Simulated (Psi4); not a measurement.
**C2H4Br2 (SMILES BrCCBr): HF/3-21G**

What is the vertical ionisation energy of C2H4Br2 at HF/3-21G? 

The results are computed with Psi4 1.11.

## Step 1: The system as given

The species is C2H4Br2 (8 atoms), typed as a singlet with charge 0. As SMILES, `BrCCBr`. Geometry: relaxed at PBE0-D4/def2-TZVP.

Bond lengths: Br1–C2 1.938 Å, C2–C3 1.501 Å, C3–Br4 1.938 Å, C2–H5 1.091 Å, C2–H6 1.088 Å, C3–H7 1.088 Å, C3–H8 1.090 Å. Some angles: Br1–C2–C3 113.0°, C2–C3–Br4 113.0°, Br1–C2–H5 105.8°, Br1–C2–H6 106.6°, C3–C2–H5 109.6°, C3–C2–H6 112.0°, C2–C3–H7 112.0°, C2–C3–H8 109.6°, Br4–C3–H7 106.6°, Br4–C3–H8 105.8°.

## Step 2: Energy and forces at HF/3-21G

Contents of run_ase.py:

```python
import numpy as np
from ase.calculators.psi4 import Psi4
from ase import Atoms

a = Atoms(['Br', 'C', 'C', 'Br', 'H', 'H', 'H', 'H'], positions=[
    [-2.136900, 0.202700, -0.670800],
    [-0.454500, 0.602500, 0.204400],
    [0.638500, -0.358800, -0.161400],
    [0.347400, -2.139200, 0.546800],
    [-0.182100, 1.607400, -0.119900],
    [-0.654000, 0.606100, 1.273700],
    [0.743700, -0.466600, -1.238600],
    [1.582700, -0.019600, 0.265800],
])
calc = Psi4(atoms=a, method='scf', basis='3-21G', memory='1600MB', num_threads=1, charge=0, multiplicity=1, label='c2h4br2')
calc.psi4.set_options({'puream': True, 'e_convergence': 1e-09, 'd_convergence': 1e-08, 'scf_type': 'pk'})
a.calc = calc

forces = a.get_forces()
print(f'energy: {a.get_potential_energy():.6f} eV')
print('forces / eV A^-1')
print(np.round(forces, 5))
```

Command:

```bash
$ python run_ase.py
```

c2h4br2.dat:

```text
gradient() will perform analytic gradient computation.

   => Loading Basis Set <=

    Name: 3-21G
    Role: ORBITAL
    Keyword: BASIS

         ---------------------------------------------------------
                                   SCF
                              RHF Reference
                        1 Threads,   1525 MiB Core
         ---------------------------------------------------------

  ==> Geometry <==

    Molecular point group: c1
    Full point group: C1

    Geometry (in Angstrom), charge = 0, multiplicity = 1:

[... 85 lines left out ...]
                        Total Energy        Delta E     RMS |[F,P]|
[... 3 lines left out ...]
   @RHF iter   2: -5197.71607271980429   -1.28472e-01   2.29921e-03 ADIIS/DIIS
[... 2 lines left out ...]
   @RHF iter   5: -5197.73069837920139   -5.03643e-05   1.44673e-05 DIIS
[... 2 lines left out ...]
   @RHF iter   8: -5197.73069994069829   -1.67347e-09   4.52808e-08 DIIS
[... 2 lines left out ...]
  Energy and wave function converged.
[... 33 lines left out ...]
    Nuclear Repulsion Energy =            454.3330544627334575
[... 2 lines left out ...]
    Total Energy =                      -5197.7306999407155672
[... 16 lines left out ...]
 Dipole Z            :         -0.5105658            0.5739329            0.0633671
[... 25 lines left out ...]
  Nuclear repulsion =  454.333054462733458

  ==> Basis Set <==

  Basis Set: 3-21G
    Blend: 3-21G
    Number of shells: 38
    Number of basis functions: 70
    Number of Cartesian functions: 72
    Spherical Harmonics?: true
    Max angular momentum: 2

  ==> DirectJKGrad: Integral-Direct SCF Gradients <==

    Gradient:                    1
    J tasked:                  Yes
    K tasked:                  Yes
    wK tasked:                  No
    Integrals threads:           1
    Schwarz Cutoff:          1E-12

  -Total Gradient:
     Atom            X                  Y                   Z
    ------   -----------------  -----------------  -----------------
       1        0.018233564669     0.003530942764     0.009663562855
       2       -0.010175139081    -0.016966644841    -0.014125269739
       3       -0.016821510643    -0.012902055609     0.011812828465
[... 4 lines of this table left out ...]
       8        0.007140651604     0.001929755754     0.004141977560

	total time  =          2 seconds =       0.03 minutes
```

Standard output:

```text
energy: -141437.456527 eV
forces / eV A^-1
[[-9.3761e-01 -1.8157e-01 -4.9692e-01]
 [ 5.2323e-01  8.7246e-01  7.2635e-01]
 [ 8.6500e-01  6.6345e-01 -6.0744e-01]
 [-1.2202e-01 -9.9016e-01  4.0769e-01]
 [-7.7750e-02 -3.9331e-01  1.7628e-01]
 [ 1.6484e-01  3.7000e-04 -4.2194e-01]
 [-4.8490e-02  1.2799e-01  4.2898e-01]
 [-3.6719e-01 -9.9230e-02 -2.1299e-01]]
```

Run time: 4.5 s. Hardware: 1 thread of Intel Xeon Platinum 8375C at 2.90GHz (Ice Lake), shared host; peak memory 0.28 GiB.

## Step 3: The doublet cation

Contents of c2h4br2.py:

```python
import psi4

psi4.set_memory(1600000000)
psi4.set_num_threads(1)
psi4.core.set_output_file('psi4.out', False)

molecule = psi4.geometry("""
1 2
Br
C 1 1.938114
C 2 1.500852 1 112.95336
Br 3 1.938069 2 112.95135 1 -68.77717
H 2 1.090503 3 109.62305 4 173.49117
H 2 1.087757 5 109.57881 3 123.34472
H 3 1.08768 2 112.04264 6 171.99443
H 3 1.090445 7 109.57701 2 -121.90892
symmetry c1
""")

psi4.set_options({
    'basis': '3-21G',
    'reference': 'uhf',
    'puream': True,
    'e_convergence': 1e-09,
    'd_convergence': 1e-08,
    'scf_type': 'pk',
    'maxiter': 200,
})

e, wfn = psi4.gradient("hf", return_wfn=True)
psi4.oeprop(wfn, "QUADRUPOLE", "WIBERG_LOWDIN_INDICES", "MAYER_INDICES")
print('gradient / Eh bohr^-1')
print(e.np.round(6))
print(f'energy = {wfn.energy():.10f} Eh')
```

Command:

```bash
$ python c2h4br2.py
```

psi4.out:

```text
gradient() will perform analytic gradient computation.

   => Loading Basis Set <=

    Name: 3-21G
    Role: ORBITAL
    Keyword: BASIS

         ---------------------------------------------------------
                                   SCF
                              UHF Reference
                        1 Threads,   1525 MiB Core
         ---------------------------------------------------------

  ==> Geometry <==

    Molecular point group: c1
    Full point group: C1

    Geometry (in Angstrom), charge = 1, multiplicity = 2:

[... 92 lines left out ...]
   @UHF iter   5: -5197.35231851518893   -1.80338e-03   1.51156e-04 DIIS/ADIIS
[... 6 lines left out ...]
   @UHF iter  12: -5197.35423583518968   -3.30829e-04   3.10262e-05 DIIS
[... 6 lines left out ...]
   @UHF iter  19: -5197.35458534131430   -3.28046e-08   9.18802e-07 DIIS
[... 6 lines left out ...]
   @UHF iter  26: -5197.35458506189116    3.19469e-08   2.92797e-07 DIIS
[... 9 lines left out ...]
   @S^2 Observed:                7.568446855E-01
[... 53 lines left out ...]
    Two-Electron Energy =                2478.6577285669818593
[... 96 lines left out ...]
 Dipole Z            :         -6.6796451            7.6919362            1.0122911
[... 126 lines left out ...]
                 1                   2                   3                   4                   5

    1     0.00000000000000     0.56830103772827     0.02348770453846     0.43035309083871     0.01011479350933
    2     0.56830103772827     0.00000000000000     0.50444025569819     0.02348909096673     0.46321855175339
    3     0.02348770453846     0.50444025569819     0.00000000000000     0.56830457455824     0.00819874125516
[... 4 lines of this table left out ...]
    8     0.00878200610932     0.00819915518352     0.46322023083138     0.01011456713263     0.00095106560861

                 6                   7                   8

    1     0.00759264755025     0.01243138447996     0.00878200610932
    2     0.46039701275825     0.00652069158525     0.00819915518352
    3     0.00651987481663     0.46039947940068     0.46322023083138
[... 4 lines of this table left out ...]
    8     0.00067341711191     0.00437333162304     0.00000000000000

  Atomic Valences:

 #  #
 Irrep: 1
      1:    1.639602608339676
      2:    4.071035633054368
      3:    4.071046522811622
      4:    1.639618818009419
      5:    0.992265104661670
      6:    0.995683453472986
      7:    0.995692005710774
      8:    0.992270442124667
```

The script printed:

```text
gradient / Eh bohr^-1
[[ 0.003441  0.000507  0.017131]
 [-0.004479 -0.027733 -0.012689]
 [-0.019321  0.014127 -0.019351]
 [ 0.013662  0.00924   0.005856]
 [ 0.00721   0.00484   0.001466]
 [-0.006418  0.003123  0.002424]
 [ 0.005498 -0.003597 -0.003581]
 [ 0.000407 -0.000508  0.008744]]
energy = -5197.3545850541 Eh
```

It took 5.1 s on 1 thread of Intel Xeon Platinum 8375C at 2.90GHz (Ice Lake), shared host; peak memory 0.24 GiB.

## Step 4: Summary of results

At HF/3-21G:

```
                                          quantity           value
                     singlet C2H4Br2: total energy  -5197.73070 Eh
                    singlet C2H4Br2: dipole moment          2.84 D
                      singlet C2H4Br2: HOMO energy       -10.51 eV
                      singlet C2H4Br2: LUMO energy         4.11 eV
                    singlet C2H4Br2: HOMO–LUMO gap        14.62 eV
         singlet C2H4Br2: largest force on an atom      1.250 eV/Å
                      doublet cation: total energy  -5197.35459 Eh
doublet cation: HOMO energy (highest over α and β)       -13.95 eV
 doublet cation: LUMO energy (lowest over α and β)        -9.74 eV
                              doublet cation: ⟨S²⟩           0.757
          doublet cation: largest force on an atom      1.585 eV/Å
vertical ionisation energy (to the doublet cation)       10.235 eV
```

The vertical ionisation energy comes to 10.23 eV (987 kJ/mol). The largest force (singlet C2H4Br2) is 1.25 eV/Å: the shape isn't a stationary point for this species at this level. −ε(HOMO) before ionisation, 10.51 eV, is 0.28 eV above this ionisation energy.
